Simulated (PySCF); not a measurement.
# C6H9FO2: a tour of settings

Which settings matter for C6H9FO2 (`O=CC1(F)CCOCC1`)?

Programs: PySCF 2.14.0, with density-fitted response routines of our own. Each step states its level of theory. These are calculated values for one molecule in the gas phase, unless marked as measured. Atoms are numbered from 0 throughout.

## Step 1: Starting geometry

18 atoms, charge 0, multiplicity 1; geometry from: GFN2-xTB.

Bonds of the start (Å): O0–C1 1.20, C1–C2 1.51, C2–F3 1.39, C2–C4 1.54, C4–C5 1.53, C5–O6 1.41, O6–C7 1.41, C7–C8 1.53, C8–C2 1.53, C1–H9 1.11, C4–H10 1.09, C4–H11 1.09, C5–H12 1.09, C5–H13 1.10, C7–H14 1.09, C7–H15 1.10, C8–H16 1.09, C8–H17 1.09.

## Step 2: Nuclear shieldings: PBE0/pcSseg-1

What the job is given:

```
{"job": {"kind": "nmr", "xc": "PBE0", "basis": "pcSseg-1"}, "charge": 0, "multiplicity": 1}
O      1.270993     1.014569     1.642633
C      1.583867     0.967043     0.487587
C      0.779753     0.313732    -0.615904
F      1.507035     0.490810    -1.792185
C      0.603830    -1.193948    -0.386442
C     -0.432087    -1.448366     0.711980
O     -1.662819    -0.834129     0.415575
C     -1.534683     0.564847     0.334719
C     -0.591666     0.978444    -0.798177
H      2.524454     1.413376     0.115335
H      1.558933    -1.649066    -0.120871
H      0.257040    -1.628657    -1.326502
H     -0.639823    -2.517189     0.790723
H     -0.048317    -1.082834     1.675251
H     -2.539140     0.948965     0.148096
H     -1.166688     0.966317     1.289547
H     -0.484407     2.063502    -0.828381
H     -0.995034     0.638900    -1.754640
```

With the program's defaults for keys left out, this is: GIAO PBE0/pcSseg-1 NMR shielding, non-relativistic, gas phase.

Command:

```sh
OMP_NUM_THREADS=1 python probes_run.py task.json out
```

One launch serves the whole session: the jobs run in the order shown.

Standard output:

```text
coarse grid: 15360 points
cycle   1  E = -483.4800778449  dE =  1.399e+00  |g| = 9.907e-01  |ddm| = 3.723e+00
cycle   2  E = -483.0018524204  dE =  4.782e-01  |g| = 1.887e+00  |ddm| = 2.263e+00
cycle   3  E = -483.6515917046  dE = -6.497e-01  |g| = 2.179e-01  |ddm| = 1.691e+00
cycle   4  E = -483.6594655699  dE = -7.874e-03  |g| = 9.882e-02  |ddm| = 2.367e-01
cycle   5  E = -483.6609877496  dE = -1.522e-03  |g| = 2.193e-02  |ddm| = 7.787e-02
cycle   6  E = -483.6610806879  dE = -9.294e-05  |g| = 7.082e-03  |ddm| = 2.108e-02
cycle   7  E = -483.6610904981  dE = -9.810e-06  |g| = 1.320e-03  |ddm| = 5.751e-03
final grid: 149616 points
cycle   8  E = -483.7450899216  dE = -3.909e-05  |g| = 1.653e-02  |ddm| = 3.556e-02
cycle   9  E = -483.7449798791  dE =  1.100e-04  |g| = 2.962e-02  |ddm| = 3.066e-02
cycle  10  E = -483.7451403254  dE = -1.604e-04  |g| = 3.127e-03  |ddm| = 2.064e-02
cycle  11  E = -483.7451421970  dE = -1.872e-06  |g| = 5.072e-04  |ddm| = 2.310e-03
cycle  12  E = -483.7451422353  dE = -3.828e-08  |g| = 2.051e-04  |ddm| = 5.985e-04
cycle  13  E = -483.7451422433  dE = -7.963e-09  |g| = 3.479e-05  |ddm| = 2.031e-04
cycle  14  E = -483.7451422435  dE = -2.480e-10  |g| = 6.566e-06  |ddm| = 3.653e-05
converged SCF energy = -483.7451422435

GIAO shielding tensors (ppm)
atom      isotropic    diamagn.    paramagn.     s11        s22        s33       span
  0 O     -359.599     402.049    -761.648  -1027.161   -419.901    368.265   1395.425
  1 C      -29.528     248.008    -277.536   -111.844    -52.410     75.670    187.514
  2 C       90.564     249.754    -159.190     62.066     78.813    130.814     68.748
  3 F      343.949     475.096    -131.147    292.898    340.371    398.578    105.681
  4 C      149.463     248.391     -98.928    134.709    148.613    165.067     30.358
  5 C      121.009     246.288    -125.279     92.405    101.139    169.482     77.076
  6 O      296.095     395.857     -99.762    247.108    305.634    335.544     88.436
  7 C      121.093     246.354    -125.261     92.489    101.209    169.580     77.091
  8 C      149.491     248.366     -98.875    134.828    148.502    165.144     30.316
  9 H       21.120      28.071      -6.950     18.418     20.042     24.900      6.481
 10 H       30.009      30.571      -0.562     26.531     28.334     35.161      8.630
 11 H       29.784      30.754      -0.970     25.914     28.383     35.055      9.141
 12 H       27.699      28.560      -0.861     22.824     26.694     33.579     10.755
 13 H       27.553      30.349      -2.796     23.789     26.611     32.260      8.471
 14 H       27.710      28.579      -0.870     22.826     26.708     33.595     10.769
 15 H       27.541      30.382      -2.841     23.794     26.597     32.231      8.437
 16 H       30.007      30.569      -0.562     26.523     28.332     35.166      8.642
 17 H       29.788      30.750      -0.962     25.943     28.366     35.056      9.113
```

Wall time 63 s (1 thread of Arm Neoverse N1, shared host); peak memory 0.88 GiB.

The references, computed at this level on geometries of the same kind, shield at (ppm): ¹H TMS 31.72, ¹³C TMS 186.9, ¹⁹F CFCl3 170.9, ¹⁷O H2O 336.1. Their shielding less the atom's gives the shift. The references are single molecules in the gas phase, so shifts against H2O, NH3, PH3, H3PO4 or CFCl3 are not on the usual liquid scales and can be off by tens of ppm. Atoms listed in one row are averaged.

```tsv
atoms	environment	σ (ppm)	δ (ppm)	δ scaled to CDCl3
C1	aldehyde carbonyl carbon	-29.5	216.5	209.3
C2	fully substituted sp3 carbon bonded to F, α to a carbonyl	90.6	96.4	92.1
C5, C7	sp3 CH2 bonded to O	121.1	65.9	62.4
C4, C8	sp3 CH2 in a ring	149.5	37.4	34.6
H9	hydrogen on an aldehyde carbonyl carbon	21.12	10.60	10.10
H13, H15	hydrogen on an sp3 CH2 bonded to O	27.55	4.17	4.04
H12, H14	hydrogen on an sp3 CH2 bonded to O	27.70	4.01	3.89
H11, H17	hydrogen on an sp3 CH2 in a ring	29.79	1.93	1.93
H10, H16	hydrogen on an sp3 CH2 in a ring	30.01	1.71	1.72
O0	aldehyde oxygen	-359.6	695.7	–
O6	ether oxygen	296.1	40.0	–
F3	fluorine on an sp3 carbon	343.9	-173.0	–
```

The scaled column applies a straight-line fit of computed shieldings to shifts measured in CDCl3, and one for carbons that bear F (root-mean-square error 0.16 ppm for H, 1.9 ppm for C).

Charges from the same density, by scheme (e):

```tsv
atoms	Mulliken	IAO	Hirshfeld	ESP fit
O0	-0.35	-0.38	-0.19	-0.43
C1	0.30	0.25	0.13	0.37
C2	-0.03	0.26	0.09	0.44
F3	-0.33	-0.33	-0.11	-0.35
C4, C8	-0.17	-0.29	-0.08	-0.19
C5, C7	0.05	-0.06	0.00	0.13
O6	-0.51	-0.40	-0.15	-0.43
```

Mayer bond orders: O0–C1 2.01, C1–C2 0.88, C2–F3 0.85, C2–C4 1.00, C4–C5 1.01, C5–O6 0.93, O6–C7 0.93, C7–C8 1.01, C8–C2 1.00.

Ring of atoms C2, C4, C5, O6, C7, C8: NICS(0) -3.3, NICS(1) -1.9, NICS(1)zz -0.2 ppm (means of both faces).

Orbitals, density, ELF and potential are computed afterwards from the orbital file.

Frontier orbitals at PBE0/pcSseg-1, with the share of their density that lies nearest to each atom:

```tsv
orbital	energy (eV)	lies on
HOMO	-7.51	O6 39 %; O0 21 %; H9, H13, H15 about 6 % each
LUMO	-1.25	C1 43 %; O0 31 %; H9 10 %
```

ELF in a plane through or near 7 of the atoms.

Ten even steps from '0' (0.00) to '9' (1.00):
```
0000000000000000000000000000
0000000000000000000000000000
0000000000000000000000000000
0000000045200026610000000000
0000001999930389995000000000
0000005999951489995000000000
0000000699967679830000000000
0000000026319745300000000000
0000002346647667531000000000
0000046854730144475112310000
0000036864731144475112320000
0000001236538667531000100000
0000000046319745300000000000
0000001799967679830000000000
0000006999941599994000000000
0000002999910499984000000000
0000000033100036610000000000
0000000000000000000000000000
0000000000000000000000000000
0000000000000000000000000000
```
The map spans 10.8 Å across and 9.5 Å up, centred on the molecule. Atoms in the plane (x, y in Å): C5 (-1.2, -1.1), O6 (-1.9, 0.0), C7 (-1.2, 1.2), H10 (0.6, -2.2), H12 (-1.9, -2.0), H14 (-1.8, 2.0), H16 (0.7, 2.1).

log10 of the density (e/Å³) in the same plane.

Ten even steps from '0' (-4.0) to '9' (1.0):
```
0000000000000000000000000000
0000000000000000000000000000
0000000122221222211000000000
0000011234333344432100000000
0000023456654556654210000000
0000123577766677754310000000
0000134578887777754322110000
0000134567888887655433221000
0000245678887777766554431000
0000356799876678887665532100
0000356799876678887665532100
0000245678887777766554431000
0000134578888887655443321000
0000134578877777754332110000
0000134577766677754311000000
0000023456554566654210000000
0000011233333344432100000000
0000000112211222211000000000
0000000000000000000000000000
0000000000000000000000000000
```
The map spans 10.8 Å across and 9.5 Å up, centred on the molecule. Atoms in the plane (x, y in Å): C5 (-1.2, -1.1), O6 (-1.9, 0.0), C7 (-1.2, 1.2), H10 (0.6, -2.2), H12 (-1.9, -2.0), H14 (-1.8, 2.0), H16 (0.7, 2.1).

On the surface of density 0.002 e/bohr³ the electrostatic potential runs from -1.36 V near O6 to 1.21 V near H9.

## Step 3: TDDFT and polarisability: PBE0/def2-SVPD

Same as in step 2 but for these lines:

```diff
@@ -1,2 +1,2 @@
-{"job": {"kind": "nmr", "xc": "PBE0", "basis": "pcSseg-1"}, "charge": 0, "multiplicity": 1}
+{"job": {"kind": "uv", "xc": "PBE0", "basis": "def2-SVPD", "nstates": 6, "ntriplets": 2}, "charge": 0, "multiplicity": 1}
 O      1.270993     1.014569     1.642633
```

Level: TDDFT PBE0/def2-SVPD, vertical, gas phase, core orbitals frozen in the response.

Standard output:

```text
coarse grid: 15360 points
cycle   1  E = -483.2145580160  dE =  1.318e+00  |g| = 9.410e-01  |ddm| = 6.359e+00
cycle   2  E = -482.7340364865  dE =  4.805e-01  |g| = 1.844e+00  |ddm| = 3.726e+00
cycle   3  E = -483.3794889584  dE = -6.455e-01  |g| = 1.976e-01  |ddm| = 2.807e+00
cycle   4  E = -483.3859378800  dE = -6.449e-03  |g| = 9.692e-02  |ddm| = 3.943e-01
cycle   5  E = -483.3875268992  dE = -1.589e-03  |g| = 2.099e-02  |ddm| = 1.262e-01
cycle   6  E = -483.3876149523  dE = -8.805e-05  |g| = 6.650e-03  |ddm| = 4.299e-02
cycle   7  E = -483.3876239472  dE = -8.995e-06  |g| = 1.274e-03  |ddm| = 1.371e-02
final grid: 149616 points
cycle   8  E = -483.4705846478  dE = -4.872e-05  |g| = 1.546e-02  |ddm| = 2.391e-01
cycle   9  E = -483.4704838955  dE =  1.008e-04  |g| = 2.774e-02  |ddm| = 5.853e-02
cycle  10  E = -483.4706308865  dE = -1.470e-04  |g| = 2.931e-03  |ddm| = 3.680e-02
cycle  11  E = -483.4706325910  dE = -1.704e-06  |g| = 5.306e-04  |ddm| = 4.116e-03
cycle  12  E = -483.4706326377  dE = -4.674e-08  |g| = 2.016e-04  |ddm| = 1.350e-03
cycle  13  E = -483.4706326459  dE = -8.240e-09  |g| = 4.463e-05  |ddm| = 3.616e-04
cycle  14  E = -483.4706326464  dE = -4.349e-10  |g| = 7.751e-06  |ddm| = 1.383e-04
converged SCF energy = -483.4706326464

Static polarisability (au): isotropic 74.493, principal 72.544 72.965 77.969

Singlet excitations
state   eV       nm        f      main configurations
  1   4.1053    302.0   0.00007   H->L 0.55, H-1->L 0.41
  2   5.2932    234.2   0.00005   H-1->L 0.57, H->L 0.43
  3   6.7837    182.8   0.00362   H-2->L 0.96
  4   6.8348    181.4   0.03116   H-3->L 0.96
  5   7.1102    174.4   0.00027   H->L+1 0.92
  6   7.3824    167.9   0.00388   H-1->L+1 0.88

Triplet excitations (Tamm-Dancoff, eV): 3.4887 5.2566
```

Run time: 1.8 min. Hardware: 1 thread of Arm Neoverse N1, shared host; peak memory 1 GiB.

The orbitals next to the gap, with their largest atomic shares:

```tsv
orbital	eV	atoms
HOMO−3	-9.45	F3 20 %, C2 18 %, C4 13 %
HOMO−2	-9.32	O6 44 %, C7 10 %, C5 10 %
HOMO−1	-7.91	O0 26 %, O6 25 %, C1 8 %
HOMO	-7.60	O6 35 %, O0 22 %, C7 6 %
LUMO	-1.39	C1 43 %, O0 34 %, H9 6 %
LUMO+1	0.61	C1 9 %, C4 9 %, C8 9 %
LUMO+2	1.27	F3 17 %, H9 10 %, O0 8 %
```

With each of the 6 states as a Gaussian band of 0.4 eV half-width at 1/e, the curve within the window shown has maxima at 181 nm (ε 1,400) L/(mol cm). Beyond the last state computed it falls off for lack of states. The curve at chosen wavelengths:

| nm | ε (L/mol/cm) |
| --- | --- |
| 161 | 106 |
| 169 | 476 |
| 176 | 1180 |
| 184 | 1327 |
| 192 | 560 |
| 199 | 137 |
| 207 | 16 |
| 215 | 2 |
| 222 | 1 |
| 230 | 2 |
| 238 | 2 |
| 245 | 1 |
| 253 | 1 |
| 261 | 1 |
| 269 | 1 |
| 276 | 1 |
| 284 | 2 |
| 292 | 3 |
| 299 | 3 |
| 307 | 3 |
| 315 | 2 |
| 322 | 2 |
| 330 | 1 |
| 338 | 1 |
| 345 | 1 |
| 353 | 0 |

Leading natural transition orbitals of singlet state 4: the hole lies on F3 22 %; C2 18 %; C4, C8 about 12 % each; the particle on C1 43 %; O0 30 %; H9 12 %.

Leading natural transition orbitals of singlet state 1: the hole lies on O0 59 %; H9 13 %; C2 10 %; the particle on C1 45 %; O0 31 %; H9 11 %.

Ground-state properties from the same run:

```tsv
property	computed
dipole moment (D)	0.74
polarisability (Å³)	11.04
HOMO–LUMO gap (eV)	6.21
−ε(HOMO) (eV)	7.60
```

## Step 4: Ultraviolet spectrum: PBE0/MINI

Same as in step 3 but for these lines:

```diff
@@ -1,2 +1,2 @@
-{"job": {"kind": "uv", "xc": "PBE0", "basis": "def2-SVPD", "nstates": 6, "ntriplets": 2}, "charge": 0, "multiplicity": 1}
+{"job": {"kind": "uv", "xc": "PBE0", "basis": "MINI", "nstates": 6, "ntriplets": 2, "tda": false, "scf": {"damp": 0.3}}, "charge": 0, "multiplicity": 1}
 O      1.270993     1.014569     1.642633
```

Level: TDDFT PBE0/MINI, vertical, gas phase, core orbitals frozen in the response.

Standard output:

```text
damping 0.30 in the first 6 cycles
final grid: 149616 points
cycle   1  E = -479.9712425705  dE =  1.855e+00  |g| = 7.617e-01  |ddm| = 6.443e+00
cycle   2  E = -480.0270457437  dE = -5.580e-02  |g| = 7.266e-01  |ddm| = 1.967e+00
cycle   3  E = -480.0576724632  dE = -3.063e-02  |g| = 5.957e-01  |ddm| = 1.693e+00
cycle   4  E = -480.0626637657  dE = -4.991e-03  |g| = 6.245e-01  |ddm| = 1.556e+00
cycle   5  E = -480.0810758247  dE = -1.841e-02  |g| = 5.349e-01  |ddm| = 1.468e+00
cycle   6  E = -479.8304058099  dE =  2.507e-01  |g| = 1.109e+00  |ddm| = 2.098e+00
cycle   7  E = -479.6285365129  dE =  2.019e-01  |g| = 1.192e+00  |ddm| = 3.088e+00
cycle   8  E = -480.1674189470  dE = -5.389e-01  |g| = 1.147e-01  |ddm| = 1.945e+00
cycle   9  E = -480.1710453828  dE = -3.626e-03  |g| = 2.201e-02  |ddm| = 1.540e-01
cycle  10  E = -480.1712094506  dE = -1.641e-04  |g| = 2.843e-03  |ddm| = 3.957e-02
cycle  11  E = -480.1712116167  dE = -2.166e-06  |g| = 1.148e-03  |ddm| = 6.412e-03
cycle  12  E = -480.1712120171  dE = -4.004e-07  |g| = 3.623e-04  |ddm| = 2.017e-03
cycle  13  E = -480.1712120493  dE = -3.225e-08  |g| = 1.395e-04  |ddm| = 4.294e-04
cycle  14  E = -480.1712120545  dE = -5.142e-09  |g| = 2.846e-05  |ddm| = 1.504e-04
cycle  15  E = -480.1712120547  dE = -2.332e-10  |g| = 4.382e-06  |ddm| = 3.535e-05
converged SCF energy = -480.1712120547

Static polarisability (au): isotropic 45.214, principal 44.040 45.203 46.399

Singlet excitations
state   eV       nm        f      main configurations
  1   3.7065    334.5   0.00010   H-1->L 0.70, H->L 0.23
  2   4.7576    260.6   0.00026   H->L 0.77, H-1->L 0.23
  3   6.1819    200.6   0.01287   H-3->L 0.98
  4   6.1888    200.3   0.00348   H-2->L 0.92
  5   6.5981    187.9   0.00144   H-4->L 0.94
  6   8.5604    144.8   0.03184   H-5->L 0.95

Triplet excitations (Tamm-Dancoff, eV): 2.9140 4.7163
```

Run time: 14 s. Hardware: 1 thread of Arm Neoverse N1, shared host; peak memory 0.5 GiB.

This run: HOMO -8.30 eV, LUMO -2.57 eV; lowest singlet 3.71 eV.

## Step 5: Nuclear shieldings: PW91/IGLO-II

Same as in step 4 but for these lines:

```diff
@@ -1,2 +1,2 @@
-{"job": {"kind": "uv", "xc": "PBE0", "basis": "MINI", "nstates": 6, "ntriplets": 2, "tda": false, "scf": {"damp": 0.3}}, "charge": 0, "multiplicity": 1}
+{"job": {"kind": "nmr", "xc": "PW91", "basis": "IGLO-II", "pop": false}, "charge": 0, "multiplicity": 1}
 O      1.270993     1.014569     1.642633
```

Level: GIAO PW91/IGLO-II NMR shielding, non-relativistic, gas phase.

Standard output:

```text
coarse grid: 15360 points
cycle   1  E = -484.0416392455  dE =  1.183e+00  |g| = 1.153e+00  |ddm| = 3.296e+00
cycle   2  E = -482.7219866477  dE =  1.320e+00  |g| = 2.810e+00  |ddm| = 4.336e+00
cycle   3  E = -484.2365388333  dE = -1.515e+00  |g| = 4.575e-01  |ddm| = 3.650e+00
cycle   4  E = -484.2746038548  dE = -3.807e-02  |g| = 2.083e-01  |ddm| = 4.869e-01
cycle   5  E = -484.2810027933  dE = -6.399e-03  |g| = 7.726e-02  |ddm| = 1.973e-01
cycle   6  E = -484.2820245765  dE = -1.022e-03  |g| = 2.371e-02  |ddm| = 7.571e-02
cycle   7  E = -484.2821306993  dE = -1.061e-04  |g| = 4.688e-03  |ddm| = 1.981e-02
cycle   8  E = -484.2821347807  dE = -4.081e-06  |g| = 1.691e-03  |ddm| = 5.450e-03
final grid: 149616 points
cycle   9  E = -484.2920377085  dE = -1.174e-04  |g| = 2.001e-02  |ddm| = 6.292e-02
cycle  10  E = -484.2916762171  dE =  3.615e-04  |g| = 4.848e-02  |ddm| = 4.093e-02
cycle  11  E = -484.2920996205  dE = -4.234e-04  |g| = 7.633e-03  |ddm| = 3.238e-02
cycle  12  E = -484.2921104409  dE = -1.082e-05  |g| = 1.575e-03  |ddm| = 5.840e-03
cycle  13  E = -484.2921107780  dE = -3.371e-07  |g| = 5.965e-04  |ddm| = 1.772e-03
cycle  14  E = -484.2921108515  dE = -7.348e-08  |g| = 1.151e-04  |ddm| = 6.075e-04
cycle  15  E = -484.2921108539  dE = -2.398e-09  |g| = 4.077e-05  |ddm| = 1.437e-04
cycle  16  E = -484.2921108542  dE = -2.780e-10  |g| = 1.276e-05  |ddm| = 4.309e-05
converged SCF energy = -484.2921108542

GIAO shielding tensors (ppm)
atom      isotropic    diamagn.    paramagn.     s11        s22        s33       span
  0 O     -340.989     402.379    -743.368   -990.409   -387.086    354.527   1344.936
  1 C      -29.922     248.014    -277.936   -106.960    -52.226     69.421    176.381
  2 C       82.733     245.959    -163.225     53.107     71.818    123.275     70.167
  3 F      324.610     470.460    -145.850    275.104    315.174    383.550    108.446
  4 C      144.506     245.553    -101.047    127.350    144.598    161.571     34.222
  5 C      114.505     243.997    -129.492     83.276     94.628    165.610     82.334
  6 O      275.996     390.635    -114.639    226.035    283.133    318.820     92.785
  7 C      114.592     244.059    -129.467     83.359     94.699    165.719     82.360
  8 C      144.536     245.545    -101.009    127.445    144.512    161.652     34.207
  9 H       21.336      28.344      -7.008     18.335     20.624     25.051      6.716
 10 H       30.198      30.475      -0.278     27.058     28.917     34.618      7.561
 11 H       30.166      31.087      -0.922     26.458     29.022     35.017      8.558
 12 H       27.931      29.305      -1.375     23.320     27.188     33.284      9.965
 13 H       27.654      30.561      -2.907     23.947     26.978     32.037      8.090
 14 H       27.941      29.322      -1.381     23.322     27.201     33.300      9.978
 15 H       27.641      30.592      -2.952     23.952     26.963     32.007      8.055
 16 H       30.196      30.477      -0.281     27.052     28.913     34.623      7.572
 17 H       30.170      31.086      -0.916     26.487     29.004     35.020      8.533
```

Run time: 88 s. Hardware: 1 thread of Arm Neoverse N1, shared host; peak memory 0.86 GiB.

Key values: δ C1 213.7, C2 101.0, C5 69.2, C4 39.2, H9 10.72, H13 4.41 ppm (means over like atoms).

[end of part 1 of 2]
